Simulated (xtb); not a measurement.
# GFN2-xTB (ALPB thf) run of CH2N (SMILES C=[N])

Aim: the bond dissociation energy of CH2N at GFN2-xTB (ALPB thf), from 3 runs. 

The results are computed with xtb 6.7.1 later snapshot.

**1. The structure to begin with**

CH2N has 4 atoms, charge 0, and is taken as a doublet. As SMILES, `C=[N]`. Geometry: relaxed at GFN2-xTB. The run starts from this shape.

Bond lengths: C1–N2 1.214 Å, C1–H3 1.097 Å, C1–H4 1.097 Å. Angles: N2–C1–H3 123.9°, N2–C1–H4 123.9°, H3–C1–H4 112.2°.

**2. An optimisation with harmonic vibrations at GFN2-xTB (ALPB thf)**

mol.coord

```
$coord
      0.005121157798      0.003609376898     -0.000113383567  c
      1.376325331087      1.113256557278      1.465898349395  n
     -1.634688686846      0.867044140501     -0.929801945100  h
      0.253261095222     -1.983910074677     -0.535983020728  h
$end
```

Launch:

```bash
$ xtb mol.coord --alpb thf --ohess -u 1 -P 1 | tee mol.out
```

What it wrote:

```text
* xtb version 6.7.1
[...]
      * Solvation model:               ALPB
        Solvent                        thf
[...]
        Solvent mass                       7.2106E+01 g/mol
[...]
          :  # basis functions                  10          :
[...]
          :  # electrons                        11          :
[...]
          :  Hamiltonian                  GFN2-xTB          :
[...]
          :  net charge                          0          :
          :  unpaired electrons                  1          :
[...]
         ::                     SUMMARY                     ::
         :::::::::::::::::::::::::::::::::::::::::::::::::::::
         :: total energy              -5.962428012294 Eh    ::
         :: w/o Gsasa/hb/shift        -5.958629936798 Eh    ::
         :: gradient norm              0.000214919820 Eh/a0 ::
         :: HOMO-LUMO gap              3.282156751152 eV    ::
         ::.................................................::
         :: SCC energy                -6.056863408245 Eh    ::
         :: -> isotropic ES            0.011340487612 Eh    ::
         :: -> anisotropic ES          0.001052468892 Eh    ::
         :: -> anisotropic XC          0.014622187889 Eh    ::
         :: -> dispersion             -0.000700778083 Eh    ::
         :: -> Gsolv                  -0.006003877959 Eh    ::
         ::    -> Gelec               -0.002205802462 Eh    ::
         ::    -> Gsasa               -0.008013932508 Eh    ::
         ::    -> Ghb                 -0.001108958433 Eh    ::
         ::    -> Gshift               0.005324815444 Eh    ::
[...]
          | TOTAL ENERGY               -5.962428012421 Eh   |
          | TOTAL ENTHALPY             -5.934517317751 Eh   |
          | TOTAL FREE ENERGY          -5.959290362704 Eh   |
          | GRADIENT NORM               0.000214921568 Eh/α |
[...]
```

Standard error:

```text
normal termination of xtb
```

It also wrote vibspectrum:

```text
$vibrational spectrum
#  mode     symmetry     wave number   IR intensity    selection rules
#                         cm**(-1)      (km*mol⁻¹)        IR
     1                      -0.00         0.00000          -
     2                      -0.00         0.00000          -
     3                      -0.00         0.00000          -
     4                       0.00         0.00000          -
     5                       0.00         0.00000          -
     6                       0.00         0.00000          -
     7        a            840.11         3.55259         YES
     8        a            934.42        34.40943         YES
     9        a           1273.97        27.54070         YES
    10        a           1850.01         3.47178         YES
    11        a           2789.09         0.24173         YES
    12        a           2849.56         1.50848         YES
$end
```

Run time: 0.03 s. Hardware: 1 thread of Arm Neoverse V2, shared host.

**3. CHN: an optimisation with harmonic vibrations at GFN2-xTB (ALPB thf)**

mol.coord

```
$coord
      0.005121157798      0.003609376898     -0.000113383567  c
      1.376325331087      1.113256557278      1.465898349395  n
      0.253261095222     -1.983910074677     -0.535983020728  h
$end
```

Launch:

```bash
$ xtb mol.coord --ohess --alpb thf --gfn 2 --parallel 1 > out.txt 2> xtb.err
```

What it wrote:

```text
* xtb version 6.7.1
[...]
      * Solvation model:               ALPB
        Solvent                        thf
[...]
        Solvent mass                       7.2106E+01 g/mol
[...]
          :  # basis functions                   9          :
[...]
          :  # electrons                        10          :
[...]
          :  Hamiltonian                  GFN2-xTB          :
[...]
          :  net charge                          0          :
          :  unpaired electrons                  0          :
[...]
         ::                     SUMMARY                     ::
         :::::::::::::::::::::::::::::::::::::::::::::::::::::
         :: total energy              -5.508500132380 Eh    ::
         :: w/o Gsasa/hb/shift        -5.504920106869 Eh    ::
         :: gradient norm              0.000148055065 Eh/a0 ::
         :: HOMO-LUMO gap              5.925479060059 eV    ::
         ::.................................................::
         :: SCC energy                -5.635891585571 Eh    ::
         :: -> isotropic ES            0.006374371589 Eh    ::
         :: -> anisotropic ES          0.000553661223 Eh    ::
         :: -> anisotropic XC          0.021030108859 Eh    ::
         :: -> dispersion             -0.000485997627 Eh    ::
         :: -> Gsolv                  -0.004845529502 Eh    ::
         ::    -> Gelec               -0.001265503991 Eh    ::
         ::    -> Gsasa               -0.008317658453 Eh    ::
         ::    -> Ghb                 -0.000587182502 Eh    ::
         ::    -> Gshift               0.005324815444 Eh    ::
[...]
          | TOTAL ENERGY               -5.508500132421 Eh   |
          | TOTAL ENTHALPY             -5.488814078302 Eh   |
          | TOTAL FREE ENERGY          -5.511636649307 Eh   |
          | GRADIENT NORM               0.000148054163 Eh/α |
[...]
```

Standard error:

```text
normal termination of xtb
```

It also wrote vibspectrum:

```text
$vibrational spectrum
#  mode     symmetry     wave number   IR intensity    selection rules
#                         cm**(-1)      (km*mol⁻¹)        IR
     1                       0.00         0.00000          -
     2                       0.00         0.00000          -
     3                       0.00         0.00000          -
     4                       0.00         0.00000          -
     5                       0.00         0.00000          -
     6        a            770.84        14.79456         YES
     7        a            776.63        14.98129         YES
     8        a           2283.71        46.30844         YES
     9        a           3283.56         1.18859         YES
$end
```

Run time: 0.028 s. Hardware: 1 thread of Arm Neoverse V2, shared host.

**4. The H atom: a single-point energy at GFN2-xTB (ALPB thf)**

xcontrol

```
$chrg 0
$spin 1
$end
```

coord

```
$coord
     -1.634688686846      0.867044140501     -0.929801945100  h
$end
```

Run the same way, it converges to -0.39154 Eh (log not shown).

**5. Summary of results**

At GFN2-xTB (ALPB thf):

| quantity | value |
| --- | --- |
| run 1, GFN2-xTB: total energy at the end | -5.96243 Eh |
| run 1, GFN2-xTB: dipole moment | 3.32 D |
| run 1, GFN2-xTB: HOMO energy (partly filled) | -9.86 eV |
| run 1, GFN2-xTB: LUMO energy | -6.58 eV |
| run 1, GFN2-xTB: dispersion energy | -1.84 kJ/mol |
| run 1, GFN2-xTB: solvent term in the energy | -15.8 kJ/mol |
| run 1, GFN2-xTB: mean polarisability (D4 model) | 20.1 bohr³ |
| run 1, GFN2-xTB: lowest harmonic wavenumber | 840 cm⁻¹ |
| run 1, GFN2-xTB: highest harmonic wavenumber | 2850 cm⁻¹ |
| run 1, GFN2-xTB: zero-point energy | 63.0 kJ/mol |
| CHN: total energy at the end | -5.50850 Eh |
| CHN: dipole moment | 2.84 D |
| CHN: HOMO energy | -12.15 eV |
| CHN: LUMO energy | -6.22 eV |
| CHN: HOMO–LUMO gap | 5.93 eV |
| CHN: dispersion energy | -1.28 kJ/mol |
| CHN: solvent term in the energy | -12.7 kJ/mol |
| CHN: mean polarisability (D4 model) | 18.0 bohr³ |
| CHN: lowest harmonic wavenumber | 771 cm⁻¹ |
| CHN: highest harmonic wavenumber | 3284 cm⁻¹ |
| CHN: zero-point energy | 42.6 kJ/mol |
| H atom: total energy | -0.39154 Eh |
| H atom: dipole moment | 0.00 D |
| H atom: HOMO energy (partly filled) | -10.71 eV |
| H atom: solvent term in the energy | 5.1 kJ/mol |
| H atom: mean polarisability (D4 model) | 5.0 bohr³ |
| dissociation energy into CHN and H (relaxed fragments, no zero-point term) | 1.698 eV |

In words: The method runs without spin polarisation, so open shells lack the exchange term that lowers high spin: such energies come out too high. The dissociation energy into CHN and H (relaxed fragments, no zero-point term) is 1.70 eV (39 kcal/mol). All 6 modes (run 1, GFN2-xTB) are real, so the shape is a minimum at this level. All 4 modes (CHN) are real, so the shape is a minimum at this level. Mulliken charges (CHN) run from -0.18 on N2 to +0.12 on H3.
